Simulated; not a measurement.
# BBrClH4N: reaction (ligand exchange), part 2 of 4

Wanted: the energy profile along the reaction (ligand exchange), from relaxed end points and a band of images. Meant to form: B1–Br7, H8–Cl2; to break: B1–Cl2, H8–Br7. The start is a guess near the saddle point, from which both ends are pulled out.

RKS PBE0/def2-SVP.

**4. Pulling towards end B**

Springs on the bonds that form and break draw the guess towards this end; the thresholds are loose.

input.yaml

```yaml
crystal:
  periodic: [false, false, false]
  atoms:
    - { symbol: B, position_ang: [0.0, 0.0, 0.0] }
    - { symbol: Cl, position_ang: [0.0, 0.0, 2.21] }
    - { symbol: "N", position_ang: [1.3423, 0.0, -0.775] }
    - { symbol: H, position_ang: [1.8089, -0.9179, -1.0268] }
    - { symbol: H, position_ang: [1.7937, 0.9179, -1.0532] }
    - { symbol: H, position_ang: [-1.0305, 0.0, -0.595] }
    - { symbol: Br, position_ang: [0.1049, 2.2181, 0.7379] }
    - { symbol: H, position_ang: [0.0612, 1.2949, 1.8904] }
basis:
  gaussian: { orbitals: def2-SVP }
hamiltonian:
  xc: pbe0
relax:
  f_tol: 0.15
  max_steps: 25
  restrain:
    - { distance: [0, 6], at: 2.04, k: 30.0 }
    - { distance: [7, 1], at: 1.37, k: 30.0 }
    - { distance: [0, 1], at: 3.06, k: 30.0 }
    - { distance: [7, 6], at: 2.75, k: 30.0 }
```

Command:

```
dft run input.yaml --threads 2 --pin off --max-ram 3072MiB --backend cpu --events-out ev --progress --plain --runs-dir out
```

Standard output:

```text
Warning: RAYON_NUM_THREADS=2 ignored (pool sized by the plan → 2); use --threads N
The last accepted step is kept in <dir> (removed where the run ends without a failure and the disk answers)
Engine: dft, aarch64-unknown-linux-gnu
Functional definition: PBE0
  parameter a = 0.25
  parameter kappa = 0.804
  parameter beta = 0.06672455060314922
  exchange = (1 - a)*pbe_x(kappa = kappa, mu = beta*pi^2/3) + a*exact_x
  correlation = pbe_c(beta = beta)
1052 factors; integrals over basis functions are off by at most 3.6e-4 eV
mean field evaluation 1: about -84765.8988 eV, gradient 4.5e1 eV
mean field evaluation 2: about -84754.7408 eV, gradient 7.8e1 eV
mean field evaluation 4: about -84770.1216 eV, gradient 3.3e0 eV
mean field evaluation 8: about -84770.1858 eV, gradient 4.4e-2 eV
mean field evaluation 16: about -84770.1858 eV, gradient 1.5e-5 eV
mean field -84770.18581193 eV, -3115.2468692928 hartree, gradient 1.5e-5 eV, S^2 0.000000; 0 other end points of the search recorded, 0 dependent functions left out
the calculation of the forces begins
reference -84770.18583496 eV, -3115.2468701391 hartree; 34, 34 occupied and 64, 64 virtual orbitals, 1052 factors
relax step   1: F+E_penalty+E_count = -84770.18581193 eV  Δ(F+E_penalty+E_count) = +0.000e0 eV  max|allowed force component| = 6.426e0 eV/Å  E_restraint = 36.50129985 eV  max|allowed force component, restraints' pulls added| = 3.707e1 eV/Å  Δτ_max = 0.0000 Å  (28 SCF iters, accepted)
  distance B 0 - Br 6 = 2.3400 Å
  distance H 7 - Cl 1 = 1.3352 Å
  distance B 0 - Cl 1 = 2.2100 Å
  distance H 7 - Br 6 = 1.4773 Å
these checks for a lower state are left out or cut short: starts, cluster_reference, orbital_swaps, neighbouring_geometries, increment
1052 factors; integrals over basis functions are off by at most 4.5e-4 eV
mean field -84771.73159146 eV, -3115.3036756427 hartree, gradient 1.1e-5 eV, S^2 0.000000; 0 other end points of the search recorded, 0 dependent functions left out
the calculation of the forces begins
reference -84771.73161451 eV, -3115.3036764897 hartree; 34, 34 occupied and 64, 64 virtual orbitals, 1052 factors
relax step   2: F+E_penalty+E_count = -84771.73159146 eV  Δ(F+E_penalty+E_count) = -1.546e0 eV  max|allowed force component| = 3.723e0 eV/Å  E_restraint = 19.32862986 eV  max|allowed force component, restraints' pulls added| = 2.615e1 eV/Å  Δτ_max = 0.1949 Å  (35 SCF iters, accepted)
  distance B 0 - Br 6 = 2.3054 Å
  distance H 7 - Cl 1 = 1.3239 Å
  distance B 0 - Cl 1 = 2.4674 Å
  distance H 7 - Br 6 = 1.8200 Å
these checks for a lower state are left out or cut short: starts, cluster_reference, orbital_swaps, neighbouring_geometries, increment
1052 factors; integrals over basis functions are off by at most 5.5e-4 eV
mean field evaluation 32: about -84772.6004 eV, gradient 2.1e-5 eV
mean field -84772.60039400 eV, -3115.3356035470 hartree, gradient 2.1e-5 eV, S^2 0.000000; 0 other end points of the search recorded, 0 dependent functions left out
the calculation of the forces begins
reference -84772.60041727 eV, -3115.3356044023 hartree; 34, 34 occupied and 64, 64 virtual orbitals, 1052 factors
relax step   3: F+E_penalty+E_count = -84772.60039400 eV  Δ(F+E_penalty+E_count) = -8.688e-1 eV  max|allowed force component| = 2.864e0 eV/Å  E_restraint = 7.05664856 eV  max|allowed force component, restraints' pulls added| = 1.631e1 eV/Å  Δτ_max = 0.1950 Å  (30 SCF iters, accepted)
  distance B 0 - Br 6 = 2.2116 Å
  distance H 7 - Cl 1 = 1.2864 Å
  distance B 0 - Cl 1 = 2.7307 Å
  distance H 7 - Br 6 = 2.1794 Å
these checks for a lower state are left out or cut short: starts, cluster_reference, orbital_swaps, neighbouring_geometries, increment
1052 factors; integrals over basis functions are off by at most 4.2e-4 eV
mean field -84773.14999805 eV, -3115.3558011236 hartree, gradient 1.2e-5 eV, S^2 0.000000; 0 other end points of the search recorded, 0 dependent functions left out
the calculation of the forces begins
reference -84773.15002172 eV, -3115.3558019933 hartree; 34, 34 occupied and 64, 64 virtual orbitals, 1052 factors
relax step   4: F+E_penalty+E_count = -84773.14999805 eV  Δ(F+E_penalty+E_count) = -5.496e-1 eV  max|allowed force component| = 1.918e0 eV/Å  E_restraint = 1.00339810 eV  max|allowed force component, restraints' pulls added| = 6.320e0 eV/Å  Δτ_max = 0.1944 Å  (29 SCF iters, accepted)
  distance B 0 - Br 6 = 2.0893 Å
  distance H 7 - Cl 1 = 1.2937 Å
  distance B 0 - Cl 1 = 2.9620 Å
  distance H 7 - Br 6 = 2.5286 Å
these checks for a lower state are left out or cut short: starts, cluster_reference, orbital_swaps, neighbouring_geometries, increment
1052 factors; integrals over basis functions are off by at most 3.5e-4 eV
mean field -84773.41164916 eV, -3115.3654166243 hartree, gradient 8.1e-6 eV, S^2 0.000000; 0 other end points of the search recorded, 0 dependent functions left out
the calculation of the forces begins
reference -84773.41167341 eV, -3115.3654175154 hartree; 34, 34 occupied and 64, 64 virtual orbitals, 1052 factors
relax step   5: F+E_penalty+E_count = -84773.41164916 eV  Δ(F+E_penalty+E_count) = -2.617e-1 eV  max|allowed force component| = 2.340e0 eV/Å  E_restraint = 0.02741166 eV  max|allowed force component, restraints' pulls added| = 2.902e0 eV/Å  Δτ_max = 0.1948 Å  (29 SCF iters, accepted)
  distance B 0 - Br 6 = 2.0450 Å
  distance H 7 - Cl 1 = 1.3855 Å
  distance B 0 - Cl 1 = 3.0918 Å
  distance H 7 - Br 6 = 2.7734 Å
these checks for a lower state are left out or cut short: starts, cluster_reference, orbital_swaps, neighbouring_geometries, increment
1052 factors; integrals over basis functions are off by at most 3.6e-4 eV
mean field -84773.64271708 eV, -3115.3739082139 hartree, gradient 9.5e-6 eV, S^2 0.000000; 0 other end points of the search recorded, 0 dependent functions left out
the calculation of the forces begins
reference -84773.64274087 eV, -3115.3739090883 hartree; 34, 34 occupied and 64, 64 virtual orbitals, 1052 factors
relax step   6: F+E_penalty+E_count = -84773.64271708 eV  Δ(F+E_penalty+E_count) = -2.311e-1 eV  max|allowed force component| = 1.130e0 eV/Å  E_restraint = 0.03919794 eV  max|allowed force component, restraints' pulls added| = 1.130e0 eV/Å  Δτ_max = 0.1924 Å  (28 SCF iters, accepted)
  distance B 0 - Br 6 = 2.0151 Å
  distance H 7 - Cl 1 = 1.3274 Å
  distance B 0 - Cl 1 = 3.0723 Å
  distance H 7 - Br 6 = 2.7455 Å
these checks for a lower state are left out or cut short: starts, cluster_reference, orbital_swaps, neighbouring_geometries, increment
1052 factors; integrals over basis functions are off by at most 3.6e-4 eV
mean field -84773.73596999 eV, -3115.3773351951 hartree, gradient 1.6e-5 eV, S^2 0.000000; 0 other end points of the search recorded, 0 dependent functions left out
the calculation of the forces begins
reference -84773.73599378 eV, -3115.3773360694 hartree; 34, 34 occupied and 64, 64 virtual orbitals, 1052 factors
relax step   7: F+E_penalty+E_count = -84773.73596999 eV  Δ(F+E_penalty+E_count) = -9.325e-2 eV  max|allowed force component| = 1.126e0 eV/Å  E_restraint = 0.03448267 eV  max|allowed force component, restraints' pulls added| = 2.620e-1 eV/Å  Δτ_max = 0.2000 Å  (28 SCF iters, accepted)
  distance B 0 - Br 6 = 2.0123 Å
  distance H 7 - Cl 1 = 1.3315 Å
  distance B 0 - Cl 1 = 3.0665 Å
  distance H 7 - Br 6 = 2.7479 Å
these checks for a lower state are left out or cut short: starts, cluster_reference, orbital_swaps, neighbouring_geometries, increment
1052 factors; integrals over basis functions are off by at most 3.6e-4 eV
mean field evaluation 64: about -84773.7487 eV, gradient 1.5e-4 eV
mean field -84773.74865644 eV, -3115.3778014134 hartree, gradient 1.1e-5 eV, S^2 0.000000; 0 other end points of the search recorded, 0 dependent functions left out
the calculation of the forces begins
reference -84773.74868000 eV, -3115.3778022793 hartree; 34, 34 occupied and 64, 64 virtual orbitals, 1052 factors
relax step   8: F+E_penalty+E_count = -84773.74865644 eV  Δ(F+E_penalty+E_count) = -1.269e-2 eV  max|allowed force component| = 1.102e0 eV/Å  E_restraint = 0.03557312 eV  max|allowed force component, restraints' pulls added| = 3.831e-2 eV/Å  Δτ_max = 0.0903 Å  (30 SCF iters, accepted)
  distance B 0 - Br 6 = 2.0124 Å
  distance H 7 - Cl 1 = 1.3311 Å
  distance B 0 - Cl 1 = 3.0693 Å
  distance H 7 - Br 6 = 2.7470 Å
1052 factors; integrals over basis functions are off by at most 3.6e-4 eV
mean field -84773.74865644 eV, -3115.3778014133 hartree, gradient 1.1e-5 eV, S^2 0.000000; 1 other end points of the search recorded, 0 dependent functions left out
the calculation of the forces begins
reference -84773.74868000 eV, -3115.3778022793 hartree; 34, 34 occupied and 64, 64 virtual orbitals, 1052 factors
Total energy: -84773.74868000 eV, -3115.3778022793 hartree
Atom 0 at     0.071492     0.516902    -0.425838 Å, force    -0.060296     0.870209    -0.066052 eV/Å
Atom 1 at     0.116526    -0.249213     2.546006 Å, force    -0.113118     1.074510     0.094641 eV/Å
Atom 2 at     1.318437     0.082804    -0.826137 Å, force     0.008169    -0.017809     0.038312 eV/Å
Atom 3 at     1.498228    -0.885842    -1.058216 Å, force    -0.016263    -0.005857    -0.006506 eV/Å
Atom 4 at     2.141539     0.672189    -0.816618 Å, force    -0.022799     0.005781    -0.019667 eV/Å
Atom 5 at    -0.920768    -0.157440    -0.428933 Å, force     0.029656     0.023222     0.009963 eV/Å
Atom 6 at    -0.124796     2.469450     0.019987 Å, force     0.068489    -0.848101    -0.105716 eV/Å
Atom 7 at    -0.020158     1.064149     2.378050 Å, force     0.106162    -1.101955     0.055026 eV/Å
Dipole moment:     0.415337    -0.227871    -0.201258 e Å
```

Run time: 23 s. Hardware: 2 threads of Arm Neoverse V2, shared host; peak memory 0.22 GiB.

Relaxation path:

```tsv
step	energy from step 1 (eV)	largest force component (eV/Å)
1	0.0000	6.4258
2	-1.5458	3.7234
3	-2.4146	2.8643
4	-2.9642	1.9180
5	-3.2258	2.3398
6	-3.4569	1.1297
7	-3.5502	1.1263
8	-3.5628	1.1020
```

Step 1 is the start. Energies and forces in the table leave out the springs, which the log lists apart; the run stops on the force with the springs' pull added.

After: Bond lengths: B1–N3 1.380 Å, N3–H4 1.012 Å, N3–H5 1.012 Å, B1–H6 1.200 Å, B1–Br7 2.012 Å, Cl2–H8 1.331 Å. Angles: B1–N3–H4 121.9°, B1–N3–H5 123.3°, H4–N3–H5 114.5°, N3–B1–H6 124.7°, N3–B1–Br7 117.2°, H6–B1–Br7 117.7°.

Pairs that crossed the distance rule for bonds on the way: moved apart B1–Cl2, Br7–H8.

**5. Relaxing end B**

It starts where the restrained run ended.

input.yaml

```yaml
crystal:
  periodic: [false, false, false]
  atoms:
    - { symbol: B, position_ang: [0.071492, 0.516902, -0.425838] }
    - { symbol: Cl, position_ang: [0.116526, -0.249213, 2.546006] }
    - { symbol: "N", position_ang: [1.318437, 0.082804, -0.826137] }
    - { symbol: H, position_ang: [1.498228, -0.885842, -1.058216] }
    - { symbol: H, position_ang: [2.141539, 0.672189, -0.816618] }
    - { symbol: H, position_ang: [-0.920768, -0.15744, -0.428933] }
    - { symbol: Br, position_ang: [-0.124796, 2.46945, 0.019987] }
    - { symbol: H, position_ang: [-0.020158, 1.064149, 2.37805] }
basis:
  gaussian: { orbitals: def2-SVP }
hamiltonian:
  xc: pbe0
relax:
  f_tol: 0.03
  max_steps: 50
```

Command:

```
dft run input.yaml --threads 2 --pin off --max-ram 3072MiB --backend cpu --events-out ev --progress --plain --runs-dir out
```

Standard output (excerpt; [...] marks lines left out):

```text
Warning: RAYON_NUM_THREADS=2 ignored (pool sized by the plan → 2); use --threads N
[...]
[... 1 set-up line as earlier in the session ...]
[...]
1046 factors; integrals over basis functions are off by at most 4.0e-4 eV
[...]
mean field -84773.74867802 eV, -3115.3778022067 hartree, gradient 6.1e-5 eV, S^2 0.000000; 0 other end points of the search recorded, 0 dependent functions left out
[...]
Atom 3 at     1.484692    -0.851191    -1.281383 Å, force     0.000079    -0.008727    -0.003319 eV/Å
Atom 4 at     2.181216     0.645863    -0.863952 Å, force     0.003667     0.012057     0.000494 eV/Å
Atom 5 at    -0.891131    -0.152903    -0.614884 Å, force    -0.014182    -0.010643     0.005469 eV/Å
Atom 6 at    -0.101612     2.336622     0.153490 Å, force     0.006198    -0.003340     0.003769 eV/Å
Atom 7 at    -0.095220     0.974361     2.348509 Å, force    -0.003998     0.011568    -0.006473 eV/Å
Dipole moment:     0.410339    -0.161148    -0.488465 e Å
```

Run time: 25 s. Hardware: 2 threads of Arm Neoverse V2, shared host; peak memory 0.22 GiB.

The steps of the relaxation:

```tsv
step	energy from step 1 (eV)	largest force component (eV/Å)
1	0.0000	1.1020
2	-0.0668	1.1363
3x	-0.0474	1.5002
4	-0.0868	1.0077
5	-0.1060	0.7314
6	-0.1172	0.5198
7	-0.1204	0.4258
8	-0.1258	0.0377
9	-0.1259	0.0142
```

Step 1 is the start. 1 step was tried and not accepted (marked x).

After: Bond lengths: B1–N3 1.380 Å, N3–H4 1.012 Å, N3–H5 1.012 Å, B1–H6 1.200 Å, B1–Br7 1.945 Å, Cl2–H8 1.293 Å. Angles: B1–N3–H4 121.7°, B1–N3–H5 123.7°, H4–N3–H5 114.6°, N3–B1–H6 122.7°, N3–B1–Br7 119.3°, H6–B1–Br7 118.0°.

(Continued in part 3 of 4.)
